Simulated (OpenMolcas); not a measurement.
**A workflow on triplet CH2Se**

We compute the energy (ROHF/def2-TZVPP), then a single-point energy (CASSCF(10,10)/def2-TZVPP), then a single-point energy (CASPT2(10,10)/def2-TZVPP), then the energy, then a single-point energy (SC-NEVPT2(10,10)/def2-TZVPP), then the energy, then a single-point energy (MC-PDFT[tPBE](10,10)/def2-TZVPP) of triplet CH2Se. 

The results are computed with OpenMolcas 26.06.

### Step 1. The system as given

CH2Se has 4 atoms, charge 0, and is taken as a triplet. As SMILES of the parent species, `C=[Se]`. Geometry: relaxed at PBE0-D4/def2-TZVP. That shape belongs to the parent species and isn't relaxed for this state.

Bond lengths: C1–Se2 1.741 Å, C1–H3 1.087 Å, C1–H4 1.087 Å. Angles: Se2–C1–H3 121.8°, Se2–C1–H4 121.8°, H3–C1–H4 116.4°.

### Step 2. A single-point energy at ROHF/def2-TZVPP (run 1)

File mol.xyz:

```xyz
4

C     -0.129440    -0.027430    -0.068180
Se     1.384110     0.293380     0.729180
H     -0.586530    -1.013730    -0.053570
H     -0.668140     0.747780    -0.607410
```

File step1.inp:

```
>>> EXPORT MOLCAS_PRINT=2

&gateway
 baslib = $CurrDir
 coord = mol.xyz
 basis = def2-TZVPP
 group = NoSym

&seward

&scf
 uhf
 spin = 3
 prorbitals = 1 2

&rasscf
 fileorb = $Project.UnaOrb
 spin = 3
 nactel = 2 0 0
 inactive = 20
 ras2 = 2
 outorbitals = Canonical
 orblisting = Nothing
```

The basis set def2-TZVPP is read from a file made from the Basis Set Exchange's data (not shown).

The run is started by

```
export MOLCAS_MEM=1860
pymolcas step1.inp > step1.log
```

Output:

```text
--- Start Module: gateway ---
[...]
--- Stop Module: gateway /rc=_RC_ALL_IS_WELL_ ---
[...]
      Basis functions          107
[...]
--- Start Module: scf ---
[...]
       Convergence after  16 Iterations
[...]
::    Total SCF energy                              -2438.8227169136
[...]
      Total spin, S                                     1.0094604080
[...]
--- Stop Module: scf /rc=_RC_ALL_IS_WELL_ ---
[...]
--- Start Module: rasscf ---
[...]
      Number of active orbitals                  2
[...]
      Spin quantum number                      1.0
[...]
      Active orbitals                            2
[...]
      Number of CSFs                             1
[...]
      Number of root(s) required                 1
[...]
      Convergence after 10 iterations
[...]
      printout of CI-coefficients larger than  0.05 for root  1
      energy=   -2438.813081
      conf/sym  11     Coeff  Weight
             1  uu   1.00000 1.00000
      Natural orbitals and occupation numbers for root  1
      sym 1:   1.000000   1.000000
      ************************************************************************************************************************
      *                                                    Final results                                                     *
[...]
::    RASSCF root number  1 Total energy:  -2438.81308104
[...]
      Total electronic charge=   42.000000
      Total            charge=   -0.000000
[...]
      Dipole Moment (debye):
      Origin of the operator (angstrom)=    1.1476    0.2432    0.6046
                   X= -7.2952E-01               Y= -1.5464E-01               Z= -3.8435E-01           Total=  8.3895E-01
      Quadrupole Moment (debye*angstrom):
[...]
--- Stop Module: rasscf /rc=_RC_ALL_IS_WELL_ ---
[...]
```


### Step 3. The energy at CASSCF(10,10)/def2-TZVPP (run 2)

mol.xyz is that of step 2.

File step2.input:

```
&gateway
baslib=$CurrDir
coord=mol.xyz
basis=def2-TZVPP
group=NoSym
&seward
&rasscf
fileorb=$CurrDir/step1.RasOrb
alter=1
1 16 26
spin=3
nactel=10 0 0
inactive=16
ras2=10
orblisting=Nothing
```

The basis set def2-TZVPP is read from a file made from the Basis Set Exchange's data (not shown).

The run is started by

```
export MOLCAS_MEM=1860
pymolcas step2.input > step2.log
```

Output:

```text
--- Start Module: gateway ---
[...]
--- Stop Module: gateway /rc=_RC_ALL_IS_WELL_ ---
--- Start Module: seward ---
[...]
      Basis functions          107
--- Stop Module: seward /rc=_RC_ALL_IS_WELL_ ---
[...]
--- Start Module: rasscf ---
[...]
      Number of active orbitals                 10
[...]
      Spin quantum number                      1.0
[...]
      Active orbitals                           10
[...]
      Number of CSFs                         29700
[...]
      Number of root(s) required                 1
[...]
      Convergence after 42 iterations
[...]
      printout of CI-coefficients larger than  0.05 for root  1
      energy=   -2438.899410
      conf/sym  1111111111     Coeff  Weight
             1  2222uu0000   0.97412 0.94892
           180  222uud0u00  -0.05187 0.00269
           827  2202uu2000  -0.06203 0.00385
           997  2022uu0020  -0.05621 0.00316
          4676  22uuu2d000   0.05415 0.00293
      Natural orbitals and occupation numbers for root  1
      sym 1:   1.979892   1.975064   1.971996   1.982982   1.002291   1.002652   0.028966   0.013827   0.020785   0.021545
      ************************************************************************************************************************
      *                                                    Final results                                                     *
[...]
::    RASSCF root number  1 Total energy:  -2438.89941005
[...]
      Total electronic charge=   42.000000
      Total            charge=   -0.000000
[...]
      Dipole Moment (debye):
      Origin of the operator (angstrom)=    1.1476    0.2432    0.6046
                   X= -3.3519E-01               Y= -7.1065E-02               Z= -1.7664E-01           Total=  3.8549E-01
      Quadrupole Moment (debye*angstrom):
[...]
--- Stop Module: rasscf /rc=_RC_ALL_IS_WELL_ ---
[...]
```

It took 50 s on 1 thread of Arm Neoverse V1, shared host; peak memory 0.62 GiB.

### Step 4. A single-point energy at CASPT2(10,10)/def2-TZVPP (run 3)

mol.xyz is that of step 3.

File step3.input:

```
* CH2Se CASPT2
&gateway
baslib = $CurrDir
coord = mol.xyz
basis = def2-TZVPP
group = NoSym
&seward
&rasscf
fileorb = $CurrDir/step2.RasOrb
spin = 3
nactel = 10 0 0
inactive = 16
ras2 = 10
orblisting = Nothing
&caspt2
ipea = 0.25
imaginary = 0.1
frozen = 10
```

The basis set def2-TZVPP is read from a file made from the Basis Set Exchange's data (not shown).

The run is started by

```
export MOLCAS_MEM=1860
pymolcas step3.input > step3.log
```

Output:

```text
--- Start Module: gateway ---
[...]
--- Stop Module: gateway /rc=_RC_ALL_IS_WELL_ ---
[...]
      Basis functions          107
[...]
--- Start Module: rasscf ---
[...]
      Number of active orbitals                 10
[...]
      Spin quantum number                      1.0
[...]
      Active orbitals                           10
[...]
      Number of CSFs                         29700
[...]
      Number of root(s) required                 1
[...]
      Convergence after  8 iterations
[...]
      printout of CI-coefficients larger than  0.05 for root  1
      energy=   -2438.899410
      conf/sym  1111111111     Coeff  Weight
             1  2222uu0000   0.97412 0.94892
           180  222uud0u00  -0.05188 0.00269
           827  2202uu2000  -0.06204 0.00385
           997  2022uu0020  -0.05621 0.00316
          4676  22uuu2d000   0.05416 0.00293
      Natural orbitals and occupation numbers for root  1
      sym 1:   1.979892   1.975065   1.971993   1.982982   1.002290   1.002652   0.028969   0.013827   0.020784   0.021546
      ************************************************************************************************************************
      *                                                    Final results                                                     *
[...]
::    RASSCF root number  1 Total energy:  -2438.89941005
[...]
      Total electronic charge=   42.000000
      Total            charge=   -0.000000
[...]
      Dipole Moment (debye):
      Origin of the operator (angstrom)=    1.1476    0.2432    0.6046
                   X= -3.3547E-01               Y= -7.1113E-02               Z= -1.7675E-01           Total=  3.8579E-01
      Quadrupole Moment (debye*angstrom):
[...]
--- Stop Module: rasscf /rc=_RC_ALL_IS_WELL_ ---
[...]
--- Start Module: caspt2 ---
[...]
 ###    WARNING: User changed nr of frozen orbitals.                         ###
 ###############################################################################
[...]
      E2 (Variational):          -0.3305195473
      Total energy:           -2439.2299295934
[...]
      Reference weight:           0.91521
[...]
::    CASPT2 Root  1     Total energy:  -2439.22992959
[...]
--- Stop Module: caspt2 /rc=_RC_ALL_IS_WELL_ ---
[...]
```

It took 29 s on 1 thread of Arm Neoverse V1, shared host; peak memory 0.62 GiB.

### Step 5. The energy at CASPT2[IPEA 0](10,10)/def2-TZVPP (run 4)

mol.xyz is that of step 4.

File step4.inp:

```
>>> EXPORT MOLCAS_PRINT=2

&GATEWAY
 BasLib=$CurrDir
 Coord=mol.xyz
 Basis=def2-TZVPP
 Group=NoSym

&SEWARD

&RASSCF
 FileOrb=$CurrDir/step2.RasOrb
 Spin=3
 Nactel=10 0 0
 Inactive=16
 Ras2=10
 OrbListing=Nothing

&CASPT2
 IPEA=0
 Imaginary=0.1
 Frozen=10
```

The basis set def2-TZVPP is read from a file made from the Basis Set Exchange's data (not shown).

The run is started by

```
export MOLCAS_MEM=1860
pymolcas step4.inp > step4.log
```

Output:

```text
--- Start Module: gateway ---
[...]
--- Stop Module: gateway /rc=_RC_ALL_IS_WELL_ ---
[...]
      Basis functions          107
[...]
--- Start Module: rasscf ---
[...]
      Number of active orbitals                 10
[...]
      Spin quantum number                      1.0
[...]
      Active orbitals                           10
[...]
      Number of CSFs                         29700
[...]
      Number of root(s) required                 1
[...]
      Convergence after  8 iterations
[...]
      printout of CI-coefficients larger than  0.05 for root  1
      energy=   -2438.899410
      conf/sym  1111111111     Coeff  Weight
             1  2222uu0000   0.97412 0.94892
           180  222uud0u00  -0.05188 0.00269
           827  2202uu2000  -0.06204 0.00385
           997  2022uu0020  -0.05621 0.00316
          4676  22uuu2d000   0.05416 0.00293
      Natural orbitals and occupation numbers for root  1
      sym 1:   1.979892   1.975065   1.971993   1.982982   1.002290   1.002652   0.028969   0.013827   0.020784   0.021546
      ************************************************************************************************************************
      *                                                    Final results                                                     *
[...]
::    RASSCF root number  1 Total energy:  -2438.89941005
[...]
      Total electronic charge=   42.000000
      Total            charge=   -0.000000
[...]
      Dipole Moment (debye):
      Origin of the operator (angstrom)=    1.1476    0.2432    0.6046
                   X= -3.3547E-01               Y= -7.1113E-02               Z= -1.7675E-01           Total=  3.8579E-01
      Quadrupole Moment (debye*angstrom):
[...]
--- Stop Module: rasscf /rc=_RC_ALL_IS_WELL_ ---
[...]
--- Start Module: caspt2 ---
[...]
 ###    WARNING: User changed nr of frozen orbitals.                         ###
 ###############################################################################
[...]
      E2 (Variational):          -0.3389067179
      Total energy:           -2439.2383167639
[...]
      Reference weight:           0.90724
[...]
::    CASPT2 Root  1     Total energy:  -2439.23831676
[...]
--- Stop Module: caspt2 /rc=_RC_ALL_IS_WELL_ ---
[...]
```

Wall time 29 s (1 thread of Arm Neoverse V1, shared host); peak memory 0.62 GiB.

### Step 6. A single-point energy at SC-NEVPT2(10,10)/def2-TZVPP (run 5)

mol.xyz is that of step 5.

File step5.inp:

```
* CH2Se NEVPT2

&GATEWAY
  BasLib=$CurrDir
  Coord=mol.xyz
  Basis=def2-TZVPP
  Group=NoSym

&SEWARD

&RASSCF
  FileOrb=$CurrDir/step2.RasOrb
  Spin=3
  Nactel=10 0 0
  Inactive=16
  Ras2=10
  OrbListing=Nothing

&CASPT2
  SC-NEVPT2
  Frozen=10
```

The basis set def2-TZVPP is read from a file made from the Basis Set Exchange's data (not shown).

The run is started by

```
export MOLCAS_MEM=1860
pymolcas step5.inp > step5.log
```

Output:

```text
--- Start Module: gateway ---
[...]
--- Stop Module: gateway /rc=_RC_ALL_IS_WELL_ ---
[...]
      Basis functions          107
[...]
--- Start Module: rasscf ---
[...]
      Number of active orbitals                 10
[...]
      Spin quantum number                      1.0
[...]
      Active orbitals                           10
[...]
      Number of CSFs                         29700
[...]
      Number of root(s) required                 1
[...]
      Convergence after  8 iterations
[...]
      printout of CI-coefficients larger than  0.05 for root  1
      energy=   -2438.899410
      conf/sym  1111111111     Coeff  Weight
             1  2222uu0000   0.97412 0.94892
           180  222uud0u00  -0.05188 0.00269
           827  2202uu2000  -0.06204 0.00385
           997  2022uu0020  -0.05621 0.00316
          4676  22uuu2d000   0.05416 0.00293
      Natural orbitals and occupation numbers for root  1
      sym 1:   1.979892   1.975065   1.971993   1.982982   1.002290   1.002652   0.028969   0.013827   0.020784   0.021546
      ************************************************************************************************************************
      *                                                    Final results                                                     *
[...]
::    RASSCF root number  1 Total energy:  -2438.89941005
[...]
      Total electronic charge=   42.000000
      Total            charge=   -0.000000
[...]
      Dipole Moment (debye):
      Origin of the operator (angstrom)=    1.1476    0.2432    0.6046
                   X= -3.3547E-01               Y= -7.1113E-02               Z= -1.7675E-01           Total=  3.8579E-01
      Quadrupole Moment (debye*angstrom):
[...]
--- Stop Module: rasscf /rc=_RC_ALL_IS_WELL_ ---
[...]
--- Start Module: caspt2 ---
[...]
 ###    WARNING: User changed nr of frozen orbitals.                         ###
 ###############################################################################
[...]
      E2 (Variational):          -0.3168506174
[...]
      E2 (Variational):          -0.3138457736
      Total energy:           -2439.2132558196
[...]
      Reference weight:           0.92613
[...]
::    SC-NEVPT2 Root  1     Total energy:  -2439.21325582
[...]
--- Stop Module: caspt2 /rc=_RC_ALL_IS_WELL_ ---
[...]
```

Wall time 33 s (1 thread of Arm Neoverse V1, shared host); peak memory 0.62 GiB.

### Step 7. The energy at PC-NEVPT2(10,10)/def2-TZVPP (run 6)

mol.xyz is that of step 6.

File step6.inp:

```
&GATEWAY
 BasLib=$CurrDir
 Coord=mol.xyz
 Basis=def2-TZVPP
 Group=NoSym

&SEWARD

&RASSCF
 FileOrb=$CurrDir/step2.RasOrb
 Spin=3
 Nactel=10 0 0
 Inactive=16
 Ras2=10
 OrbListing=Nothing

&CASPT2
 PC-NEVPT2
 Frozen=10
```

The basis set def2-TZVPP is read from a file made from the Basis Set Exchange's data (not shown).

The run is started by

```
export MOLCAS_MEM=1860
pymolcas step6.inp > step6.log
```

Output:

```text
--- Start Module: gateway ---
[...]
--- Stop Module: gateway /rc=_RC_ALL_IS_WELL_ ---
[...]
      Basis functions          107
[...]
--- Start Module: rasscf ---
[...]
      Number of active orbitals                 10
[...]
      Spin quantum number                      1.0
[...]
      Active orbitals                           10
[...]
      Number of CSFs                         29700
[...]
      Number of root(s) required                 1
[...]
      Convergence after  8 iterations
[...]
      printout of CI-coefficients larger than  0.05 for root  1
      energy=   -2438.899410
      conf/sym  1111111111     Coeff  Weight
             1  2222uu0000   0.97412 0.94892
           180  222uud0u00  -0.05188 0.00269
           827  2202uu2000  -0.06204 0.00385
           997  2022uu0020  -0.05621 0.00316
          4676  22uuu2d000   0.05416 0.00293
      Natural orbitals and occupation numbers for root  1
      sym 1:   1.979892   1.975065   1.971993   1.982982   1.002290   1.002652   0.028969   0.013827   0.020784   0.021546
      ************************************************************************************************************************
      *                                                    Final results                                                     *
[...]
::    RASSCF root number  1 Total energy:  -2438.89941005
[...]
      Total electronic charge=   42.000000
      Total            charge=   -0.000000
[...]
      Dipole Moment (debye):
      Origin of the operator (angstrom)=    1.1476    0.2432    0.6046
                   X= -3.3547E-01               Y= -7.1113E-02               Z= -1.7675E-01           Total=  3.8579E-01
      Quadrupole Moment (debye*angstrom):
[...]
--- Stop Module: rasscf /rc=_RC_ALL_IS_WELL_ ---
[...]
--- Start Module: caspt2 ---
[...]
 ###    WARNING: User changed nr of frozen orbitals.                         ###
 ###############################################################################
[...]
      E2 (Variational):          -0.3168506174
[...]
      E2 (Variational):          -0.3138457736
      Total energy:           -2439.2132558196
[...]
      Reference weight:           0.92613
[...]
::    PC-NEVPT2 Root  1     Total energy:  -2439.21626066
[...]
--- Stop Module: caspt2 /rc=_RC_ALL_IS_WELL_ ---
[...]
```

It took 33 s on 1 thread of Arm Neoverse V1, shared host; peak memory 0.62 GiB.

### Step 8. The energy at MC-PDFT[tPBE](10,10)/def2-TZVPP (run 7)

mol.xyz is that of step 7.

File step7.inp:

```
* CH2Se MC-PDFT
>>> EXPORT MOLCAS_PRINT=2

&GATEWAY
  BasLib=$CurrDir
  Coord=mol.xyz
  Basis=def2-TZVPP
  Group=NoSym

&SEWARD

&RASSCF
  FileOrb=$CurrDir/step2.RasOrb
  Spin=3
  Nactel=10 0 0
  Inactive=16
  Ras2=10
  OrbListing=Nothing

&MCPDFT
  KSDFT=T:PBE
```

The basis set def2-TZVPP is read from a file made from the Basis Set Exchange's data (not shown).

The run is started by

```
export MOLCAS_MEM=1860
pymolcas step7.inp > step7.log
```

Output:

```text
--- Start Module: gateway ---
[...]
--- Stop Module: gateway /rc=_RC_ALL_IS_WELL_ ---
[...]
      Basis functions          107
[...]
--- Start Module: rasscf ---
[...]
      Number of active orbitals                 10
[...]
      Spin quantum number                      1.0
[...]
      Active orbitals                           10
[...]
      Number of CSFs                         29700
[...]
      Number of root(s) required                 1
[...]
      Convergence after  8 iterations
[...]
      printout of CI-coefficients larger than  0.05 for root  1
      energy=   -2438.899410
      conf/sym  1111111111     Coeff  Weight
             1  2222uu0000   0.97412 0.94892
           180  222uud0u00  -0.05188 0.00269
           827  2202uu2000  -0.06204 0.00385
           997  2022uu0020  -0.05621 0.00316
          4676  22uuu2d000   0.05416 0.00293
      Natural orbitals and occupation numbers for root  1
      sym 1:   1.979892   1.975065   1.971993   1.982982   1.002290   1.002652   0.028969   0.013827   0.020784   0.021546
      ************************************************************************************************************************
      *                                                    Final results                                                     *
[...]
::    RASSCF root number  1 Total energy:  -2438.89941005
[...]
      Total electronic charge=   42.000000
      Total            charge=   -0.000000
[...]
      Dipole Moment (debye):
      Origin of the operator (angstrom)=    1.1476    0.2432    0.6046
                   X= -3.3547E-01               Y= -7.1113E-02               Z= -1.7675E-01           Total=  3.8579E-01
      Quadrupole Moment (debye*angstrom):
[...]
--- Stop Module: rasscf /rc=_RC_ALL_IS_WELL_ ---
[...]
--- Start Module: mcpdft ---
[...]
 ###    WARNING: Deprecation warning: KSDF should be replaced                ###
 ###    with FUNC keyword                                                    ###
 ###############################################################################
[...]
::    MCPDFT root number  1 Total energy:  -2440.32454748
--- Stop Module: mcpdft /rc=_RC_ALL_IS_WELL_ ---
[...]
```

It took 17 s on 1 thread of Arm Neoverse V1, shared host; peak memory 0.62 GiB.

### Step 9. What came out

| quantity | value |
| --- | --- |
| run 1, ROHF/def2-TZVPP: total energy | -2438.81308 Eh |
| run 1, ROHF/def2-TZVPP: dipole moment | 0.84 D |
| run 2, CASSCF(10,10)/def2-TZVPP | no result (a known fault or a wrong state: its values are left out) |
| run 3, CASPT2(10,10)/def2-TZVPP | no result (a known fault or a wrong state: its values are left out) |
| run 4, CASPT2[IPEA 0](10,10)/def2-TZVPP | no result (a known fault or a wrong state: its values are left out) |
| run 5, SC-NEVPT2(10,10)/def2-TZVPP | no result (a known fault or a wrong state: its values are left out) |
| run 6, PC-NEVPT2(10,10)/def2-TZVPP | no result (a known fault or a wrong state: its values are left out) |
| run 7, MC-PDFT[tPBE](10,10)/def2-TZVPP | no result (a known fault or a wrong state: its values are left out) |

In words: Mulliken charges (run 1, ROHF/def2-TZVPP) run from -0.27 on C1 to +0.11 on Se2; they depend strongly on the basis. 6 of the 7 runs ended normally but are set aside, since settings or state are in doubt.
